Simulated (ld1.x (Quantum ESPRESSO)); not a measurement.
# I: generating and testing a PAW potential

Do these settings give a usable potential? It is generated, then checked for transferability, scattering, ghosts and hardness.

The numbers are computed with ld1.x (Quantum ESPRESSO) 7.5 (PBE, scalar-relativistic, spin-unpolarised reference atom).

## 1. The atom and the settings

Typed settings, in words:

| Quantity | Value |
| --- | --- |
| element | iodine (I, Z = 53) |
| type | PAW |
| frozen core | [Ar] 3d10 |
| valence charge | 25 |
| reference configuration | 4s2 4p6 4d10 5s2 5p5 |
| partial waves | 4s (bound): rcut 1.05, rcutus 1.30 bohr; 5s (bound): rcut 1.05, rcutus 1.30 bohr; 4p (bound): rcut 1.15, rcutus 1.25 bohr; 5p (bound): rcut 1.15, rcutus 1.25 bohr; 4d (bound): rcut 1.20, rcutus 1.30 bohr; 4d channel at -0.75 Ry: rcut 1.20, rcutus 1.30 bohr; 4f channel at 0.45 Ry: rcut 0.90, rcutus 1.15 bohr |
| local potential | all-electron potential smoothed inside 1.30 bohr (lloc = -1) |
| core correction | a·sin(br)/r model core inside 0.95 bohr |
| augmentation charge | PSQ, inside the norm-conserving radii |

The outer shells as boxes (Hund's rule for the drawing; the calculation is spin-unpolarised):

```
[Ar] core
3d [↑↓][↑↓][↑↓][↑↓][↑↓]
4s [↑↓]
4p [↑↓][↑↓][↑↓]
4d [↑↓][↑↓][↑↓][↑↓][↑↓]
5s [↑↓]
5p [↑↓][↑↓][↑ ]
```

An earlier all-electron run gives the scale for the radii.

All-electron outer shells of the reference configuration (PBE, scalar-relativistic, ld1.x):

```tsv
shell	level (eV)	outermost node (bohr)	outermost maximum (bohr)
3p	-859.35	0.13	0.28
3d	-605.97	–	0.23
4s	-180.60	0.37	0.68
4p	-127.57	0.37	0.72
4d	-50.28	0.35	0.78
5s	-17.41	0.88	1.70
5p	-7.09	0.96	2.02
```

## 2. The generation run

The input, I.in:

```
 &input
   title='I', zed=53., rel=1, dft='PBE', iswitch=3,
   config='[Kr] 4d10 4f-2 5s2 5p5',
   nld=4, rlderiv=1.40, eminld=-15.0, emaxld=5.0, deld=0.04
 /
 &inputp
   pseudotype=3, lpaw=.true., tm=.true., lloc=-1, rcloc=1.30,
   nlcc=.true., rcore=0.95,
   which_augfun='PSQ', rmatch_augfun_nc=.true.,
   file_pseudopw='I.UPF', file_wfcaegen='ae.wfc', file_wfcncgen='nc.wfc', file_beta='beta', file_chi='chi', file_wfcusgen='us.wfc'
 /
7
4S  1  0   2.00   0.00  1.05  1.30  0.0
5S  2  0   2.00   0.00  1.05  1.30  0.0
4P  2  1   6.00   0.00  1.15  1.25  0.0
5P  3  1   5.00   0.00  1.15  1.25  0.0
4D  3  2  10.00   0.00  1.20  1.30  0.0
4D  3  2   0.00  -0.75  1.20  1.30  0.0
4F  4  3  -2.00   0.45  0.90  1.15  0.0
 &test
   configts(1)='4s2 4p6 4d10 5s2 5p5'
 /
```

The run is started by

```
ld1.x < I.in > I.out
```

What the program wrote to I.out (without the banner and most projector matrices):

```text
     Program LD1 v.7.5

     !!!!!!!!!!!!!!!!!!! WARNING !!!!!!!!!!!!!!!!!!!!!!!
     Message from routine ld1_readin:
     US requires at least two energies per channel 4F
     !!!!!!!!!!!!!!!!!!!!!!!!!!!!!!!!!!!!!!!!!!!!!!!!!!!
     --------------------------- All-electron run ----------------------------

     I
     scalar relativistic calculation

     atomic number is 53.00
     dft =PBE   lsd =0 sic =0 latt =0  beta=0.20 tr2=1.0E-14
     Exchange-correlation= PBE
                           (   1   4   3   4   0   0   0)
     mesh =1247 r(mesh) =  99.95380 a.u. xmin = -7.00 dx = 0.01250
     1 Ry =  13.60569312 eV, c = 137.03599908

     n l     nl                  e(Ry)          e(Ha)          e(eV)
     1 0     1S 1( 2.00)     -2424.3583     -1212.1792    -32985.0753
     2 0     2S 1( 2.00)      -374.5694      -187.2847     -5096.2757
     2 1     2P 1( 6.00)      -336.1798      -168.0899     -4573.9590
     3 0     3S 1( 2.00)       -75.5998       -37.7999     -1028.5883
     3 1     3P 1( 6.00)       -63.1611       -31.5805      -859.3504
     4 0     4S 1( 2.00)       -13.2735        -6.6367      -180.5947
     4 1     4P 1( 6.00)        -9.3762        -4.6881      -127.5694
     3 2     3D 1(10.00)       -44.5378       -22.2689      -605.9680
     4 2     4D 1(10.00)        -3.6954        -1.8477       -50.2791
     5 0     5S 1( 2.00)        -1.2794        -0.6397       -17.4072
     5 1     5P 1( 5.00)        -0.5208        -0.2604        -7.0858

     final scf error:  6.9E-15 reached in  24 iterations

     Etot =  -14232.800439 Ry,   -7116.400219 Ha, -193647.115053 eV

     Ekin =   14939.887313 Ry,    7469.943657 Ha,  203267.522078 eV
     Encl =  -34438.631382 Ry,  -17219.315691 Ha, -468561.450163 eV
     Eh   =    5627.968328 Ry,    2813.984164 Ha,   76572.409982 eV
     Exc  =    -362.024698 Ry,    -181.012349 Ha,   -4925.596949 eV

     normalization and overlap integrals

     s(1S/1S) =  1.000000  <r> =   0.0272  <r2> =    0.0010  r(max) =   0.0175
     s(2S/2S) =  1.000000  <r> =   0.1172  <r2> =    0.0162  r(max) =   0.0995
     s(2P/2P) =  1.000000  <r> =   0.1025  <r2> =    0.0128  r(max) =   0.0794
     s(3S/3S) =  1.000000  <r> =   0.3141  <r2> =    0.1127  r(max) =   0.2843
     s(3P/3P) =  1.000000  <r> =   0.3121  <r2> =    0.1130  r(max) =   0.2807
     s(4S/4S) =  1.000000  <r> =   0.7400  <r2> =    0.6185  r(max) =   0.6820
     s(4P/4P) =  1.000000  <r> =   0.7920  <r2> =    0.7147  r(max) =   0.7169
     s(3D/3D) =  1.000000  <r> =   0.2886  <r2> =    0.0986  r(max) =   0.2327
     s(4D/4D) =  1.000000  <r> =   0.9213  <r2> =    0.9944  r(max) =   0.7825
     s(5S/5S) =  1.000000  <r> =   1.9657  <r2> =    4.3827  r(max) =   1.6984
     s(5P/5P) =  1.000000  <r> =   2.4752  <r2> =    7.0926  r(max) =   2.0233

     ------------------------ End of All-electron run ------------------------

     --------------------- Generating PAW atomic setup --------------------

      Generating local potential from pseudized AE potential:
      Matching radius rcloc =   1.3000

      Local pseudo, rcloc= 1.290 Estimated cut-off energy=    15.04 Ry

      Computing core charge for nlcc:

       r > 0.96 : true rho core
       r < 0.96 : rho core = a sin(br)/r    a=   0.21  b=   3.05

      Integrated core pseudo-charge :   0.07
      Wfc-us  4S rcutus= 1.290  Estimated cut-off energy=    34.11 Ry
      Wfc-us  5S rcutus= 1.290  Estimated cut-off energy=    69.54 Ry
      Wfc-us  4P rcutus= 1.258  Estimated cut-off energy=    54.40 Ry
      Wfc-us  5P rcutus= 1.258  Estimated cut-off energy=   100.91 Ry
      Wfc-us  4D rcutus= 1.290  Estimated cut-off energy=    71.51 Ry
      Wfc-us  4D rcutus= 1.290  Estimated cut-off energy=   105.28 Ry
      Wfc-us  4F rcutus= 1.138  Estimated cut-off energy=   114.52 Ry

     Required augmentation: PSQ   radius:    1.300000

     Q pseudized with Bessel functions
     Expected ecutrho=     795.6907 due to l1=  3   l2=  3

     Estimated PAW energy = -902.970296 Ryd

     The PAW screened D coefficients
    13.05815    10.98029     0.00000     0.00000     0.00000     0.00000
     0.00000
    10.98029     6.66449     0.00000     0.00000     0.00000     0.00000
     0.00000
     0.00000     0.00000    -0.70986     2.08459     0.00000     0.00000
     0.00000
     0.00000     0.00000     2.08459     0.61599     0.00000     0.00000
     0.00000
     0.00000     0.00000     0.00000     0.00000    -2.51583    -1.38725
     0.00000
     0.00000     0.00000     0.00000     0.00000    -1.38725    -0.96139
     0.00000
     0.00000     0.00000     0.00000     0.00000     0.00000     0.00000
    -0.79352

     The PAW descreened D coefficients (US)
     0.12819    -7.22734     0.00000     0.00000     0.00000     0.00000
     0.00000
    -7.22734    -4.44354     0.00000     0.00000     0.00000     0.00000
     0.00000
     0.00000     0.00000     0.85790    -4.90285     0.00000     0.00000
     0.00000
     0.00000     0.00000    -4.90285    -4.86940     0.00000     0.00000
     0.00000
     0.00000     0.00000     0.00000     0.00000     3.89853     1.78620
     0.00000
     0.00000     0.00000     0.00000     0.00000     1.78620     0.29010
     0.00000
     0.00000     0.00000     0.00000     0.00000     0.00000     0.00000
     0.88311

     ------------------- End of pseudopotential generation -------------------

     [... the all-electron block is printed once more ...]


     Computing logarithmic derivative in   1.39931
     Computing logarithmic derivative in   1.39931
     Computing the partial wave expansion
     R is outside the sphere for l=    0 j= 0.00
     R is outside the sphere for l=    0 j= 0.00
     R is outside the sphere for l=    1 j= 0.00
     R is outside the sphere for l=    1 j= 0.00
     R is outside the sphere for l=    2 j= 0.00
     R is outside the sphere for l=    2 j= 0.00
     R is outside the sphere for l=    3 j= 0.00

     ---------------------- Testing the pseudopotential ----------------------

     I
     scalar relativistic calculation

     atomic number is 53.00   valence charge is 25.00
     dft = SLA  PW   PBX  PBC   lsd =0 sic =0 latt =0  beta=0.20 tr2=1.0E-14
     mesh =1247 r(mesh) =  99.95380 xmin = -7.00 dx = 0.01250

     n l     nl             e AE (Ry)        e PS (Ry)    De AE-PS (Ry)
     1 0     4S   1( 2.00)      -13.27346      -13.27300       -0.00047
     2 1     4P   1( 6.00)       -9.37618       -9.37576       -0.00042
     3 2     4D   1(10.00)       -3.69545       -3.69517       -0.00028
     2 0     5S   1( 2.00)       -1.27940       -1.27937       -0.00003
     3 1     5P   1( 5.00)       -0.52079       -0.52075       -0.00005

     eps = 7.6E-15  iter = 20

     Etot =  -14232.800439 Ry,   -7116.400219 Ha, -193647.115053 eV
     Etotps =  -902.970259 Ry,    -451.485130 Ha,  -12285.536244 eV

     Ekin =     762.190344 Ry,     381.095172 Ha,   10370.127916 eV
     Encl =   -1788.659080 Ry,    -894.329540 Ha,  -24335.946537 eV
     Ehrt =     485.526565 Ry,     242.763282 Ha,    6605.925441 eV
     Ecxc =    -362.028088 Ry,    -181.014044 Ha,   -4925.643064 eV
     (Ecc =      -0.042174 Ry,      -0.021087 Ha,      -0.573800 eV)

     ---------------------- End of pseudopotential test ----------------------
```

It took 3.8 s on 1 thread of Neoverse-N1, shared host. (Generation and the later configuration tests together.)

Partial waves on a coarse radial grid (AE all-electron, PS pseudo):

```csv
r (bohr),5s AE,5s PS
0.065,0.1723,0.2590
0.130,0.0197,0.4995
0.195,-0.2353,0.7046
0.260,-0.2596,0.8611
0.325,-0.1061,0.9602
0.390,0.1017,0.9981
0.455,0.2789,0.9767
0.520,0.3876,0.9021
0.585,0.4217,0.7841
0.650,0.3912,0.6349
0.715,0.3123,0.4671
0.780,0.2022,0.2929
0.845,0.0754,0.1222
0.910,-0.0567,-0.0374
0.975,-0.1859,-0.1815
1.040,-0.3067,-0.3083
1.105,-0.4158,-0.4182
1.170,-0.5114,-0.5126
1.235,-0.5929,-0.5931
1.300,-0.6605,-0.6605
1.365,-0.7150,-0.7150
1.430,-0.7572,-0.7572
1.495,-0.7884,-0.7884
1.560,-0.8096,-0.8096
1.625,-0.8221,-0.8221
1.690,-0.8270,-0.8270
```

## 3. Testing the new file in other configurations

The input, I.test.in:

```
 &input
   title='I', zed=53., rel=1, dft='PBE', iswitch=2,
   config='[Kr] 4d10 4f-2 5s2 5p5'
 /
 &test
   file_pseudo='I.UPF', nconf=8,
   configts(1)='4s2 4p6 4d10 5s2 5p5',
   configts(2)='4s2 4p6 4d10 5s2 5p4',
   configts(3)='4s2 4p6 4d10 5s2 5p3',
   configts(4)='4s2 4p6 4d10 5s2 5p2',
   configts(5)='4s2 4p6 4d10 5s2 5p5.3',
   configts(6)='4s2 4p6 4d9 5s2 5p5',
   configts(7)='4s2 4p6 4d9 5s2 5p6',
   configts(8)='4s1 4p6 4d10 5s2 5p5'
 /
```

The run is started by

```
ld1.x < I.test.in > I.test.out
```

I.test.out, the pseudopotential blocks:

```text
     ---------------------- Testing the pseudopotential ----------------------

     I
     scalar relativistic calculation

     atomic number is 53.00   valence charge is 25.00
     dft =SLA  PW   PBX  PBC   lsd =0 sic =0 latt =0  beta=0.20 tr2=1.0E-14
     mesh =1247 r(mesh) =  99.95380 xmin = -7.00 dx = 0.01250

     n l     nl             e AE (Ry)        e PS (Ry)    De AE-PS (Ry)
     1 0     4S   1( 2.00)      -13.27346      -13.27300       -0.00047
     2 1     4P   1( 6.00)       -9.37618       -9.37576       -0.00042
     3 2     4D   1(10.00)       -3.69545       -3.69517       -0.00028
     2 0     5S   1( 2.00)       -1.27940       -1.27937       -0.00003
     3 1     5P   1( 5.00)       -0.52079       -0.52075       -0.00005

     eps = 7.6E-15  iter = 20

     Etot =  -14232.800439 Ry,   -7116.400219 Ha, -193647.115053 eV
     Etotps =  -902.970259 Ry,    -451.485130 Ha,  -12285.536244 eV

     Ekin =     762.190344 Ry,     381.095172 Ha,   10370.127916 eV
     Encl =   -1788.659080 Ry,    -894.329540 Ha,  -24335.946538 eV
     Ehrt =     485.526565 Ry,     242.763282 Ha,    6605.925441 eV
     Ecxc =    -362.028088 Ry,    -181.014044 Ha,   -4925.643064 eV
     (Ecc =      -0.042174 Ry,      -0.021087 Ha,      -0.573800 eV)

     ---------------------- End of pseudopotential test ----------------------

     ---------------------- Testing the pseudopotential ----------------------

     I
     [...]
     n l     nl             e AE (Ry)        e PS (Ry)    De AE-PS (Ry)
     1 0     4S   1( 2.00)      -13.97663      -13.97708        0.00045
     2 1     4P   1( 6.00)      -10.07894      -10.07920        0.00026
     3 2     4D   1(10.00)       -4.39627       -4.39609       -0.00018
     2 0     5S   1( 2.00)       -1.92933       -1.92919       -0.00013
     3 1     5P   1( 4.00)       -1.12812       -1.12818        0.00006

     eps = 8.0E-15  iter = 26

     Etot =  -14231.982320 Ry,   -7115.991160 Ha, -193635.983973 eV
     Etotps =  -902.151926 Ry,    -451.075963 Ha,  -12274.402256 eV
     dEtot_ae =       0.818119 Ry
     dEtot_ps =       0.818333 Ry,   Delta E=      -0.000214 Ry

     [...]
     ---------------------- End of pseudopotential test ----------------------

     ---------------------- Testing the pseudopotential ----------------------

     I
     [...]
     n l     nl             e AE (Ry)        e PS (Ry)    De AE-PS (Ry)
     1 0     4S   1( 2.00)      -14.77297      -14.77566        0.00269
     2 1     4P   1( 6.00)      -10.87440      -10.87630        0.00190
     3 2     4D   1(10.00)       -5.18798       -5.18860        0.00062
     2 0     5S   1( 2.00)       -2.64620       -2.64619       -0.00001
     3 1     5P   1( 3.00)       -1.79929       -1.79987        0.00058

     eps = 9.8E-15  iter = 29

     Etot =  -14230.523651 Ry,   -7115.261826 Ha, -193616.137782 eV
     Etotps =  -900.692593 Ry,    -450.346297 Ha,  -12254.547024 eV
     dEtot_ae =       2.276787 Ry
     dEtot_ps =       2.277666 Ry,   Delta E=      -0.000878 Ry

     [...]
     ---------------------- End of pseudopotential test ----------------------

     ---------------------- Testing the pseudopotential ----------------------

     I
     [...]
     n l     nl             e AE (Ry)        e PS (Ry)    De AE-PS (Ry)
     1 0     4S   1( 2.00)      -15.64677      -15.65338        0.00661  !
     2 1     4P   1( 6.00)      -11.74675      -11.75138        0.00463
     3 2     4D   1(10.00)       -6.05451       -6.05703        0.00253
     2 0     5S   1( 2.00)       -3.41498       -3.41548        0.00050
     3 1     5P   1( 2.00)       -2.52054       -2.52221        0.00167

     eps = 4.5E-16  iter = 21

     Etot =  -14228.368071 Ry,   -7114.184035 Ha, -193586.809613 eV
     Etotps =  -898.535343 Ry,    -449.267672 Ha,  -12225.196141 eV
     dEtot_ae =       4.432368 Ry
     dEtot_ps =       4.434916 Ry,   Delta E=      -0.002548 Ry

     [...]
     ---------------------- End of pseudopotential test ----------------------

     ---------------------- Testing the pseudopotential ----------------------

     I
     [...]
     n l     nl             e AE (Ry)        e PS (Ry)    De AE-PS (Ry)
     1 0     4S   1( 2.00)      -13.08460      -13.08406       -0.00055
     2 1     4P   1( 6.00)       -9.18736       -9.18689       -0.00047
     3 2     4D   1(10.00)       -3.50690       -3.50668       -0.00022
     2 0     5S   1( 2.00)       -1.10122       -1.10123        0.00002
     3 1     5P   1( 5.30)       -0.35438       -0.35434       -0.00004

     eps = 5.6E-15  iter = 22

     Etot =  -14232.931472 Ry,   -7116.465736 Ha, -193648.897846 eV
     Etotps =  -903.101305 Ry,    -451.550652 Ha,  -12287.319209 eV
     dEtot_ae =      -0.131033 Ry
     dEtot_ps =      -0.131046 Ry,   Delta E=       0.000013 Ry

     [...]
     ---------------------- End of pseudopotential test ----------------------

     ---------------------- Testing the pseudopotential ----------------------

     I
     [...]
     n l     nl             e AE (Ry)        e PS (Ry)    De AE-PS (Ry)
     1 0     4S   1( 2.00)      -14.56003      -14.55254       -0.00750  !
     2 1     4P   1( 6.00)      -10.63643      -10.62670       -0.00973  !
     3 2     4D   1( 9.00)       -4.89422       -4.88219       -0.01204  !
     2 0     5S   1( 2.00)       -2.08844       -2.08480       -0.00364
     3 1     5P   1( 5.00)       -1.23376       -1.23480        0.00105

     eps = 6.1E-15  iter = 52

     Etot =  -14228.519390 Ry,   -7114.259695 Ha, -193588.868420 eV
     Etotps =  -898.693688 Ry,    -449.346844 Ha,  -12227.350536 eV
     dEtot_ae =       4.281049 Ry
     dEtot_ps =       4.276571 Ry,   Delta E=       0.004478 Ry

     [...]
     ---------------------- End of pseudopotential test ----------------------

     ---------------------- Testing the pseudopotential ----------------------

     I
     [...]
     n l     nl             e AE (Ry)        e PS (Ry)    De AE-PS (Ry)
     1 0     4S   1( 2.00)      -13.83157      -13.82161       -0.00996  !
     2 1     4P   1( 6.00)       -9.90849       -9.89675       -0.01174  !
     3 2     4D   1( 9.00)       -4.16832       -4.15434       -0.01399  !
     2 0     5S   1( 2.00)       -1.41343       -1.40935       -0.00409
     3 1     5P   1( 6.00)       -0.59878       -0.59907        0.00028

     eps = 8.5E-15  iter = 56

     Etot =  -14229.429642 Ry,   -7114.714821 Ha, -193601.253019 eV
     Etotps =  -899.604872 Ry,    -449.802436 Ha,  -12239.747827 eV
     dEtot_ae =       3.370797 Ry
     dEtot_ps =       3.365387 Ry,   Delta E=       0.005411 Ry

     [...]
     ---------------------- End of pseudopotential test ----------------------

     ---------------------- Testing the pseudopotential ----------------------

     I
     [...]
     n l     nl             e AE (Ry)        e PS (Ry)    De AE-PS (Ry)
     1 0     4S   1( 1.00)      -14.67925      -14.68780        0.00856  !
     2 1     4P   1( 6.00)      -10.74489      -10.74422       -0.00067
     3 2     4D   1(10.00)       -4.98185       -4.97820       -0.00365
     2 0     5S   1( 2.00)       -2.09688       -2.09361       -0.00327
     3 1     5P   1( 5.00)       -1.23731       -1.23933        0.00203

     eps = 8.0E-15  iter = 26

     Etot =  -14218.842605 Ry,   -7109.421302 Ha, -193457.209046 eV
     Etotps =  -889.003999 Ry,    -444.501999 Ha,  -12095.515590 eV
     dEtot_ae =      13.957834 Ry
     dEtot_ps =      13.966261 Ry,   Delta E=      -0.008426 Ry

     [...]
     ---------------------- End of pseudopotential test ----------------------
```

Energies count from the reference configuration 4s2 4p6 4d10 5s2 5p5; the error is all-electron less pseudo.

```tsv
valence configuration	charge	ΔE all-electron (eV)	error AE − PS (meV)
4s2 4p6 4d10 5s2 5p4	+1	11.131	-2.9
4s2 4p6 4d10 5s2 5p3	+2	30.977	-12
4s2 4p6 4d10 5s2 5p2	+3	60.305	-35
4s2 4p6 4d10 5s2 5p5.3	-0.3	-1.783	+0.2
4s2 4p6 4d9 5s2 5p5	+1	58.247	+61
4s2 4p6 4d9 5s2 5p6	0	45.862	+74
4s1 4p6 4d10 5s2 5p5	+1	189.906	-115
```

## 4. Does it scatter like the atom?

Taken from the files of the generation run. The phase is arctan(r·u′/u) with u = r·R, unwrapped, with energies in Ry. A pole is an energy at which the radial function vanishes at the test radius. The pseudo phase is shifted by a multiple of π to meet the all-electron one at the reference energy. Levels narrower than the energy grid can be missing from the poles. Left out: p, where the overlap operator is not positive , so their phases aren't trusted. The last column is the largest difference on the grid between −1 and +1 Ry.

| channel | radius (bohr) | reference (Ry) | poles AE | poles PS | window around the reference with phases within 0.05 rad (Ry) | largest difference near zero (rad) |
| --- | --- | --- | --- | --- | --- | --- |
| s | 1.40 | -1.28 | -12.70 | -12.70 | the whole range | 0.000 |
| d | 1.40 | -3.70 | -2.00 | -2.00 | the whole range | 0.000 |
| f | 1.40 | 0.45 | none | none | the whole range | 0.001 |

Phases (rad) along the scan:

```csv
E (Ry),f AE,f PS,s AE,s PS
-15.00,1.394,1.394,1.193,1.193
-14.04,1.389,1.389,0.679,0.680
-13.08,1.382,1.383,-1.456,-1.456
-12.12,1.376,1.376,-1.652,-1.651
-11.16,1.368,1.369,-1.713,-1.713
-10.20,1.360,1.361,-1.749,-1.749
-9.24,1.350,1.351,-1.777,-1.777
-8.28,1.339,1.340,-1.803,-1.803
-7.32,1.326,1.327,-1.830,-1.830
-6.36,1.311,1.312,-1.859,-1.859
-5.40,1.292,1.293,-1.894,-1.894
-4.44,1.269,1.270,-1.938,-1.938
-3.48,1.238,1.239,-1.995,-1.995
-2.52,1.195,1.197,-2.074,-2.074
-1.56,1.132,1.133,-2.191,-2.190
-0.60,1.026,1.027,-2.378,-2.377
0.36,0.812,0.812,-2.694,-2.694
1.32,0.255,0.260,-3.185,-3.185
2.28,-0.748,-0.722,-3.700,-3.698
3.24,-1.259,-1.232,-4.049,-4.047
4.20,-1.465,-1.437,-4.255,-4.253
```

## 5. Plane-wave convergence, by spherical Bessel functions

A separate test, outside the generator: the pseudo-atom's Hamiltonian at the reference potential is diagonalised in spherical Bessel functions j_l(qr) that vanish at 20 bohr, with q² up to the cutoff.

No cutoffs are read. The overlap operator is not positive in p (lowest eigenvalue -0.837), so the test is not defined there. The ghost test is not conclusive.

## 6. Summary of results

| quantity | value |
| --- | --- |
| cutoffs | not determined |
| bound ghosts | not determined |
| largest test error (AE − PS) | -115 meV, for 4s1 4p6 4d10 5s2 5p5 |
| largest phase difference near zero energy, channels read | 0.001 rad |
| lowest eigenvalue of the overlap (Bessel basis) | -0.837 (p) |
| density cutoff estimated by the generator | 796 Ry |

The overlap operator is not positive definite in p, so a plane-wave run would break down once the basis is large enough. By total energies transferability is fair for so large an energy: the largest error is 115 meV on 189.9 eV, for 4s1 4p6 4d10 5s2 5p5. That test lies far up in energy; among those under 40 eV, nearer to bonding, the largest error is 12 meV. No cutoffs are read. Ghosts could not be judged. Near zero energy the phases of the channels with partial waves that could be evaluated agree within 0.001 rad.
